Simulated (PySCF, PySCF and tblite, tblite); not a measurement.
# C₈H₁₀: a path driven as a shift of bonds, and NMR exchange

How fast is a shift of bonds in C₈H₁₀ (`CC1C=CC=CC=C1`), and when do the exchanging lines merge?

Computed with tblite 0.8.0 (tight binding) and PySCF 2.14.0 (DFT, with response routines of our own); each step states its level. Atoms count from 0 throughout.

## Step 1: The molecule as given

18 atoms, charge 0, multiplicity 1; geometry from: force field or distance geometry start.

Bonds of the start (Å): C0–C1 1.52, C0–H10 1.10, C0–H8 1.10, C0–H9 1.10, C1–C2 1.51, C1–C7 1.51, C1–H11 1.11, C2–C3 1.34, C2–H12 1.10, C3–C4 1.45, C3–H13 1.08, C4–C5 1.34, C4–H14 1.09, C5–C6 1.44, C5–H15 1.09, C6–C7 1.34, C6–H16 1.09, C7–H17 1.10.

## Step 2: GFN2-xTB relaxation, start minimum

The job: settings as JSON, then the geometry in Å.

```
{"job": {"xc": "GFN2-xTB", "basis": "xTB", "kind": "relax"}, "charge": 0, "multiplicity": 1}
C     -2.363700    -0.371700     0.150700
C     -0.876800    -0.205400     0.437100
C     -0.450200     1.211500     0.155500
C      0.779600     1.704700    -0.028900
C      2.010400     0.955700     0.104400
C      2.193100    -0.346300    -0.152300
C      1.209900    -1.295100    -0.591100
C     -0.098000    -1.260700    -0.313100
H     -2.961700     0.338500     0.739000
H     -2.725100    -1.376000     0.417300
H     -2.598900    -0.201900    -0.910400
H     -0.745700    -0.397800     1.522800
H     -1.274200     1.943100     0.108200
H      0.904800     2.762100    -0.211100
H      2.871200     1.560200     0.395200
H      3.201100    -0.747400    -0.030000
H      1.605100    -2.146900    -1.135300
H     -0.689600    -2.120200    -0.669800
```

Launch:

```bash
> OMP_NUM_THREADS=1 python ens_run.py task.json out
```

One launch serves the whole session.

Standard output:

```text
step      E/eV     max force
  0    -602.85957    0.789
  1    -602.89493    0.378
  2    -602.90294    0.323
  3    -602.91608    0.296
  4    -602.93149    0.242
  5    -602.93872    0.239
  6    -602.94856    0.244
  7    -602.95699    0.213
  8    -602.96509    0.182
  9    -602.97094    0.189
 10    -602.97565    0.208
 11    -602.98029    0.180
 12    -602.98467    0.158
 13    -602.98746    0.113
 14    -602.98912    0.102
 15    -602.99069    0.132
 16    -602.99303    0.125
 17    -602.99628    0.154
 18    -603.00026    0.175
 19    -603.00542    0.207
 20    -603.01227    0.217
 21    -603.02086    0.256
 22    -603.02965    0.247
 23    -603.03801    0.259
 24    -603.04624    0.226
 25    -603.05345    0.251
 26    -603.06118    0.266
 27    -603.06935    0.242
 28    -603.07835    0.249
 29    -603.08749    0.228
 30    -603.09418    0.373
 31    -603.10202    0.257
 32    -603.10905    0.167
 33    -603.11609    0.175
 34    -603.12008    0.163
 35    -603.12573    0.144
 36    -603.12921    0.100
 37    -603.13046    0.073
 38    -603.13146    0.060
 39    -603.13193    0.042
 40    -603.13222    0.033
 41    -603.13236    0.030
 42    -603.13244    0.022
 43    -603.13250    0.017
 44    -603.13254    0.013
 45    -603.13255    0.008
 46    -603.13256    0.005
 47    -603.13257    0.005
 48    -603.13257    0.005
 49    -603.13258    0.005
 50    -603.13258    0.004
 51    -603.13258    0.004
 52    -603.13259    0.004
 53    -603.13259    0.002
```

The energy fell by 0.273 eV, and the atoms moved 0.40 Å (root mean square).

## Step 3: Relaxed scan, to the middle

The job: settings as JSON, then the geometry in Å.

```
{"job": {"xc": "GFN2-xTB", "basis": "xTB", "coordinate": [["d", [11, 1], 1], ["d", [11, 5], -1]], "kind": "drive"}, "charge": 0, "multiplicity": 1}
C     -2.333552    -0.417139     0.433228
C     -0.831770    -0.185519     0.350290
C     -0.475991     1.167531    -0.185739
C      0.766482     1.656088    -0.084948
C      1.905667     0.902482     0.353808
C      2.095102    -0.412692     0.104198
C      1.183003    -1.239093    -0.632872
C     -0.149136    -1.105986    -0.614729
H     -2.789370     0.294691     1.118159
H     -2.542404    -1.422649     0.792328
H     -2.792967    -0.297249    -0.546257
H     -0.375222    -0.306714     1.341173
H     -1.264046     1.746875    -0.646265
H      0.959597     2.681149    -0.375701
H      2.720714     1.468859     0.787178
H      3.055198    -0.851589     0.346039
H      1.632463    -1.998108    -1.260934
H     -0.772526    -1.674618    -1.290613
```

Standard output:

```text
point  coordinate     E/eV
  0     -1.522     -603.12232
  1     -1.379     -603.09163
  2     -1.237     -603.03644
  3     -1.095     -602.95300
  4     -0.955     -602.83916
  5     -0.816     -602.69392
  6     -0.673     -602.51602
  7     -0.525     -602.31114
  8     -0.365     -602.09781
  9     -0.187     -601.92181
 10      0.005     -601.85889
```

The highest point is number 10, 29.1 kcal/mol above the first.

## Step 4: Relaxed scan, from the middle, back

The job: settings as JSON, then the geometry in Å.

```
{"job": {"xc": "GFN2-xTB", "basis": "xTB", "coordinate": [["d", [11, 1], 1], ["d", [11, 5], -1]], "kind": "drive"}, "charge": 0, "multiplicity": 1}
C     -2.212708    -0.467909     0.501156
C     -0.813148    -0.132689     0.042277
C     -0.518244     1.220685    -0.254626
C      0.788510     1.676381    -0.298134
C      1.813873     0.899712     0.210679
C      1.591036    -0.464316     0.518729
C      1.118690    -1.282919    -0.633507
C     -0.164173    -1.101089    -0.894213
H     -2.532991     0.212406     1.287405
H     -2.251461    -1.485750     0.882231
H     -2.917776    -0.389575    -0.326010
H      0.252367    -0.354631     0.945970
H     -1.318615     1.948653    -0.260465
H      0.976838     2.714451    -0.532708
H      2.722210     1.389337     0.534875
H      2.317431    -0.938972     1.173876
H      1.815516    -1.884603    -1.193300
H     -0.727902    -1.528075    -1.706623
```

Standard output:

```text
point  coordinate     E/eV
  0     -0.187     -601.92197
  1     -0.370     -602.10502
  2     -0.535     -602.32606
  3     -0.689     -602.53644
  4     -0.835     -602.71641
  5     -0.981     -602.86230
  6     -1.125     -602.97328
  7     -1.272     -603.05230
```

## Step 5: Relaxed scan, from the middle, on

job is that of step 4.

Standard output:

```text
point  coordinate     E/eV
  0      0.207     -601.97103
  1      0.383     -602.17492
  2      0.544     -602.40169
  3      0.694     -602.61317
  4      0.840     -602.79382
  5      0.984     -602.94158
  6      1.126     -603.05078
  7      1.274     -603.13739
```

## Step 6: Nudged elastic band, leg 1

The job: settings as JSON, then the geometry in Å.

```
{"job": {"xc": "GFN2-xTB", "basis": "xTB", "kind": "neb"}, "charge": 0, "multiplicity": 1}
C     -2.341121    -0.417528     0.421060
C     -0.838881    -0.185897     0.347001
C     -0.481059     1.167249    -0.187115
C      0.760279     1.657275    -0.080410
C      1.898025     0.905242     0.364649
C      2.089845    -0.409894     0.116697
C      1.182424    -1.237323    -0.625056
C     -0.149921    -1.105544    -0.614261
H     -2.799207     0.288923     1.110093
H     -2.552167    -1.426008     0.770435
H     -2.796445    -0.288827    -0.559246
H     -0.388483    -0.307338     1.340623
H     -1.267439     1.745545    -0.651716
H      0.953470     2.682223    -0.371441
H      2.710299     1.472528     0.802073
H      3.049026    -0.847669     0.364135
H      1.635980    -1.995930    -1.250641
H     -0.769100    -1.675120    -1.293179
```

Standard output:

```text
image   E - E0 / eV
  0       0.0000
  1       0.0707
  2       0.4233
  3       1.2749
  4       0.2374
  5      -0.0399
  6      -0.0983
```

The highest point is number 3, 29.4 kcal/mol above the first.

## Step 7: Saddle search, leg 1

The job: settings as JSON, then the geometry in Å.

```
{"job": {"xc": "GFN2-xTB", "basis": "xTB", "kind": "saddle"}, "charge": 0, "multiplicity": 1}
C     -2.209432    -0.470403     0.501583
C     -0.806246    -0.136904     0.049753
C     -0.514216     1.218249    -0.258799
C      0.790597     1.676215    -0.293472
C      1.817251     0.899669     0.216412
C      1.599111    -0.465108     0.514887
C      1.121880    -1.285318    -0.634056
C     -0.162460    -1.106680    -0.890477
H     -2.529267     0.201950     1.295007
H     -2.262874    -1.492929     0.870356
H     -2.901913    -0.372598    -0.334417
H      0.254900    -0.353904     0.942344
H     -1.315798     1.945163    -0.277089
H      0.980350     2.715445    -0.521499
H      2.720109     1.392128     0.550838
H      2.330904    -0.938931     1.165062
H      1.814738    -1.890359    -1.195440
H     -0.727634    -1.535684    -1.700991
```

Standard output:

```text
step      E/eV     max force
  0    -601.85764   0.0410
  1    -601.85830   0.0492
  2    -601.85837   0.0081
  3    -601.85839   0.0000
lowest wavenumbers (cm-1): -1388.6 136.0 220.2 249.4 305.3 365.6
```

Point group C1; 1 imaginary mode, 1389i cm⁻¹, carried by H11, C1. Steps downhill from it reached both ends.

## Step 8: DFT refinement, start: PBE0-D3(BJ)/def2-SVP

The job: settings as JSON, then the geometry in Å.

```
{"job": {"xc": "PBE0", "basis": "def2-SVP", "kind": "refine"}, "charge": 0, "multiplicity": 1}
C     -2.333552    -0.417139     0.433228
C     -0.831770    -0.185519     0.350290
C     -0.475991     1.167531    -0.185739
C      0.766482     1.656088    -0.084948
C      1.905667     0.902482     0.353808
C      2.095102    -0.412692     0.104198
C      1.183003    -1.239093    -0.632872
C     -0.149136    -1.105986    -0.614729
H     -2.789370     0.294691     1.118159
H     -2.542404    -1.422649     0.792328
H     -2.792967    -0.297249    -0.546257
H     -0.375222    -0.306714     1.341173
H     -1.264046     1.746875    -0.646265
H      0.959597     2.681149    -0.375701
H      2.720714     1.468859     0.787178
H      3.055198    -0.851589     0.346039
H      1.632463    -1.998108    -1.260934
H     -0.772526    -1.674618    -1.290613
```

Standard output:

```text
step      E/eV     max force
  0     -8442.03689   0.6314
  1     -8442.10505   0.1267
  2     -8442.10663   0.0256
  3     -8442.10669   0.0042
```

Wall time 71 s (1 thread of Arm Neoverse V2, shared host); peak memory 0.65 GiB.

Relaxing gained 0.070 eV and moved the atoms by 0.05 Å on average (rms).

**DFT refinement, saddle of leg 1: PBE0-D3(BJ)/def2-SVP**

The job: settings as JSON, then the geometry in Å.

```
{"job": {"xc": "PBE0", "basis": "def2-SVP", "kind": "refine"}, "charge": 0, "multiplicity": 1}
C     -2.209694    -0.471126     0.500877
C     -0.806743    -0.134200     0.051117
C     -0.512401     1.221213    -0.253778
C      0.792918     1.676519    -0.288853
C      1.819664     0.896808     0.217884
C      1.602165    -0.468375     0.510839
C      1.119700    -1.283222    -0.638752
C     -0.164206    -1.100457    -0.892952
H     -2.550244     0.229384     1.260438
H     -2.244576    -1.478125     0.911761
H     -2.899864    -0.426241    -0.341877
H      0.253721    -0.355933     0.943669
H     -1.313622     1.948640    -0.274696
H      0.981631     2.716668    -0.513443
H      2.722051     1.388579     0.555623
H      2.330849    -0.947961     1.160381
H      1.809835    -1.887249    -1.203993
H     -0.731184    -1.524921    -1.704246
```

Standard output:

```text
step      E/eV     max force
  0     -8440.49784   0.6240
  1     -8440.57129   0.1267
  2     -8440.57350   0.0874
  3     -8440.57401   0.0185
  4     -8440.57257   0.1271
  5     -8440.57411   0.0189
  6     -8440.57413   0.0077
```

Run time: 2.2 min. Hardware: 1 thread of Arm Neoverse V2, shared host; peak memory 0.64 GiB.

Relaxing gained 0.076 eV and moved the atoms by 0.08 Å on average (rms).

## Step 9: DFT refinement, end: PBE0-D3(BJ)/def2-SVP

The job: settings as JSON, then the geometry in Å.

```
{"job": {"xc": "PBE0", "basis": "def2-SVP", "kind": "refine"}, "charge": 0, "multiplicity": 1}
C     -2.491816    -0.404555     0.092843
C     -1.037834    -0.062065    -0.064421
C     -0.589978     1.187466     0.196632
C      0.738385     1.668938    -0.063347
C      1.852105     0.937335     0.049260
C      1.809885    -0.446171     0.618041
C      1.097874    -1.247745    -0.424110
C     -0.207585    -1.083592    -0.658351
H     -3.040657     0.411380     0.556310
H     -2.603769    -1.296426     0.708890
H     -2.938906    -0.615624    -0.878697
H      1.228915    -0.445767     1.545426
H     -1.312201     1.934251     0.505336
H      0.811382     2.701360    -0.381952
H      2.807699     1.330712    -0.266824
H      2.808110    -0.833064     0.813362
H      1.671367    -1.966898    -0.992096
H     -0.707451    -1.747629    -1.352601
```

Standard output:

```text
step      E/eV     max force
  0     -8442.09452   0.7579
  1     -8442.15997   0.1973
  2     -8442.16157   0.2307
  3     -8442.15689   0.2276
  4     -8442.16410   0.0130
```

It took 93 s on 1 thread of Arm Neoverse V2, shared host; peak memory 0.65 GiB.

Gain 0.070 eV; displacement 0.07 Å root mean square.

## Step 10: Shieldings, start: BHandHLYP/pcSseg-1

The job: settings as JSON, then the geometry in Å.

```
{"job": {"kind": "nmr", "xc": "BHandHLYP", "basis": "pcSseg-1", "pop": false}, "charge": 0, "multiplicity": 1}
C     -2.344077    -0.416347     0.420347
C     -0.846025    -0.182802     0.324658
C     -0.485865     1.187400    -0.172905
C      0.768625     1.680576    -0.056478
C      1.920265     0.914583     0.343248
C      2.111698    -0.416232     0.091727
C      1.193207    -1.270917    -0.614503
C     -0.152447    -1.130461    -0.611111
H     -2.812614     0.300764     1.110896
H     -2.563493    -1.431623     0.783256
H     -2.824854    -0.299186    -0.564545
H     -0.386142    -0.305603     1.324367
H     -1.273876     1.804090    -0.620254
H      0.943764     2.730487    -0.315344
H      2.771230     1.474034     0.746118
H      3.102399    -0.828384     0.310956
H      1.634105    -2.068305    -1.222596
H     -0.764658    -1.735756    -1.289496
```

Standard output:

```text
coarse grid: 14888 points
cycle   1  E = -310.5010350658  dE =  1.368e+00  |g| = 3.197e-01  |ddm| = 3.852e+00
cycle   2  E = -310.5279910305  dE = -2.696e-02  |g| = 1.772e-01  |ddm| = 6.270e-01
cycle   3  E = -310.5356520176  dE = -7.661e-03  |g| = 5.571e-02  |ddm| = 2.212e-01
cycle   4  E = -310.5363599651  dE = -7.079e-04  |g| = 2.552e-02  |ddm| = 7.338e-02
cycle   5  E = -310.5365308184  dE = -1.709e-04  |g| = 3.504e-03  |ddm| = 2.596e-02
cycle   6  E = -310.5365357197  dE = -4.901e-06  |g| = 1.209e-03  |ddm| = 5.673e-03
final grid: 143384 points
cycle   7  E = -310.5815642325  dE = -2.168e-05  |g| = 3.370e-03  |ddm| = 2.027e-02
cycle   8  E = -310.5815651004  dE = -8.680e-07  |g| = 2.975e-03  |ddm| = 6.816e-03
cycle   9  E = -310.5815673803  dE = -2.280e-06  |g| = 4.867e-04  |ddm| = 3.366e-03
cycle  10  E = -310.5815674398  dE = -5.945e-08  |g| = 2.150e-04  |ddm| = 6.179e-04
cycle  11  E = -310.5815674553  dE = -1.548e-08  |g| = 3.574e-05  |ddm| = 2.718e-04
cycle  12  E = -310.5815674563  dE = -1.021e-09  |g| = 1.493e-05  |ddm| = 8.359e-05
cycle  13  E = -310.5815674565  dE = -1.883e-10  |g| = 5.643e-06  |ddm| = 3.805e-05
converged SCF energy = -310.5815674565

GIAO shielding tensors (ppm)
atom      isotropic    diamagn.    paramagn.     s11        s22        s33       span
  0 C      163.545     244.216     -80.671    148.356    159.050    183.227     34.872
  1 C      150.495     245.080     -94.585    135.692    153.144    162.650     26.958
  2 C       51.507     257.350    -205.843    -31.363     31.778    154.105    185.468
  3 C       51.540     254.549    -203.010    -64.470     60.938    158.151    222.622
  4 C       43.708     254.417    -210.709    -78.149     46.778    162.495    240.644
  5 C       43.706     254.419    -210.713    -78.154     46.780    162.491    240.645
  6 C       51.533     254.547    -203.014    -64.479     60.929    158.149    222.628
  7 C       51.515     257.350    -205.835    -31.353     31.794    154.104    185.456
  8 H       30.020      28.885       1.135     25.094     27.876     37.090     11.996
  9 H       30.020      28.885       1.135     25.094     27.876     37.090     11.996
 10 H       30.106      29.811       0.295     27.039     27.681     35.598      8.560
 11 H       30.665      32.505      -1.841     24.812     29.432     37.750     12.938
 12 H       26.496      32.494      -5.999     21.779     28.238     29.470      7.691
 13 H       25.141      30.118      -4.977     21.769     25.198     28.457      6.688
 14 H       24.635      29.197      -4.562     21.419     25.162     27.323      5.904
 15 H       24.634      29.198      -4.563     21.419     25.162     27.322      5.904
 16 H       25.141      30.119      -4.978     21.769     25.197     28.457      6.687
 17 H       26.496      32.495      -6.000     21.779     28.238     29.471      7.692
```

It took 25 s on 1 thread of Arm Neoverse V2, shared host; peak memory 0.79 GiB.

This run: HOMO -7.19 eV, LUMO 0.12 eV; dipole 0.33 D.

## Step 11: Shieldings, saddle of leg 1: BHandHLYP/pcSseg-1

The job: settings as JSON, then the geometry in Å.

```
{"job": {"kind": "nmr", "xc": "BHandHLYP", "basis": "pcSseg-1", "pop": false}, "charge": 0, "multiplicity": 1}
C     -2.224463    -0.467576     0.489255
C     -0.828446    -0.128853     0.025361
C     -0.512740     1.235662    -0.233442
C      0.802558     1.698941    -0.273139
C      1.833688     0.901413     0.223918
C      1.634706    -0.480244     0.483911
C      1.120355    -1.309680    -0.644246
C     -0.174456    -1.110704    -0.898708
H     -2.635106     0.313734     1.145564
H     -2.230692    -1.417694     1.044203
H     -2.908956    -0.588879    -0.368163
H      0.271382    -0.342302     0.920968
H     -1.316498     1.982625    -0.221996
H      0.985176     2.762946    -0.443596
H      2.744980     1.397770     0.575775
H      2.382091    -0.952326     1.136958
H      1.789855    -1.942805    -1.233277
H     -0.733433    -1.552027    -1.729345
```

Standard output:

```text
coarse grid: 14888 points
cycle   1  E = -310.4307248248  dE =  1.488e+00  |g| = 3.238e-01  |ddm| = 3.828e+00
cycle   2  E = -310.4580620308  dE = -2.734e-02  |g| = 1.819e-01  |ddm| = 6.310e-01
cycle   3  E = -310.4661350152  dE = -8.073e-03  |g| = 5.058e-02  |ddm| = 2.221e-01
cycle   4  E = -310.4667798323  dE = -6.448e-04  |g| = 1.447e-02  |ddm| = 6.914e-02
cycle   5  E = -310.4668295426  dE = -4.971e-05  |g| = 4.516e-03  |ddm| = 1.891e-02
cycle   6  E = -310.4668348088  dE = -5.266e-06  |g| = 1.619e-03  |ddm| = 6.252e-03
final grid: 143384 points
cycle   7  E = -310.5119746319  dE = -2.263e-05  |g| = 3.662e-03  |ddm| = 2.288e-02
cycle   8  E = -310.5119735964  dE =  1.035e-06  |g| = 4.197e-03  |ddm| = 8.590e-03
cycle   9  E = -310.5119781664  dE = -4.570e-06  |g| = 8.237e-04  |ddm| = 4.847e-03
cycle  10  E = -310.5119783450  dE = -1.787e-07  |g| = 1.661e-04  |ddm| = 9.250e-04
cycle  11  E = -310.5119783536  dE = -8.560e-09  |g| = 4.294e-05  |ddm| = 2.936e-04
cycle  12  E = -310.5119783541  dE = -5.082e-10  |g| = 1.114e-05  |ddm| = 5.818e-05
converged SCF energy = -310.5119783541

GIAO shielding tensors (ppm)
atom      isotropic    diamagn.    paramagn.     s11        s22        s33       span
  0 C      161.030     241.876     -80.846    141.211    157.439    184.439     43.227
  1 C       68.259     254.221    -185.962      8.967     40.825    154.985    146.018
  2 C       26.017     254.098    -228.081    -74.089      3.308    148.833    222.923
  3 C       44.929     253.542    -208.613    -77.396     48.052    164.130    241.525
  4 C       31.764     255.650    -223.885    -73.437      3.710    165.020    238.457
  5 C       76.830     254.073    -177.242     12.163     61.280    157.048    144.886
  6 C       50.974     256.144    -205.170    -45.792     63.980    134.733    180.526
  7 C       45.253     254.958    -209.705    -47.723     61.780    121.703    169.426
  8 H       29.756      28.670       1.086     25.309     28.085     35.875     10.566
  9 H       29.516      28.374       1.143     24.600     28.263     35.686     11.086
 10 H       28.972      28.092       0.880     25.446     26.368     35.101      9.655
 11 H       27.722      25.351       2.371     16.001     28.892     38.273     22.271
 12 H       24.212      31.895      -7.683     20.717     23.892     28.027      7.310
 13 H       24.275      29.736      -5.461     20.750     25.244     26.832      6.082
 14 H       24.246      29.917      -5.672     20.520     24.920     27.298      6.778
 15 H       25.471      31.149      -5.679     21.910     25.275     29.227      7.316
 16 H       26.472      30.807      -4.335     23.070     26.088     30.256      7.186
 17 H       26.605      31.728      -5.123     23.778     26.465     29.572      5.794
```

Run time: 25 s. Hardware: 1 thread of Arm Neoverse V2, shared host; peak memory 0.87 GiB.

Key values: HOMO -7.41 eV, LUMO 0.15 eV; dipole 0.46 D.

(Continued in part 2 of 2.)
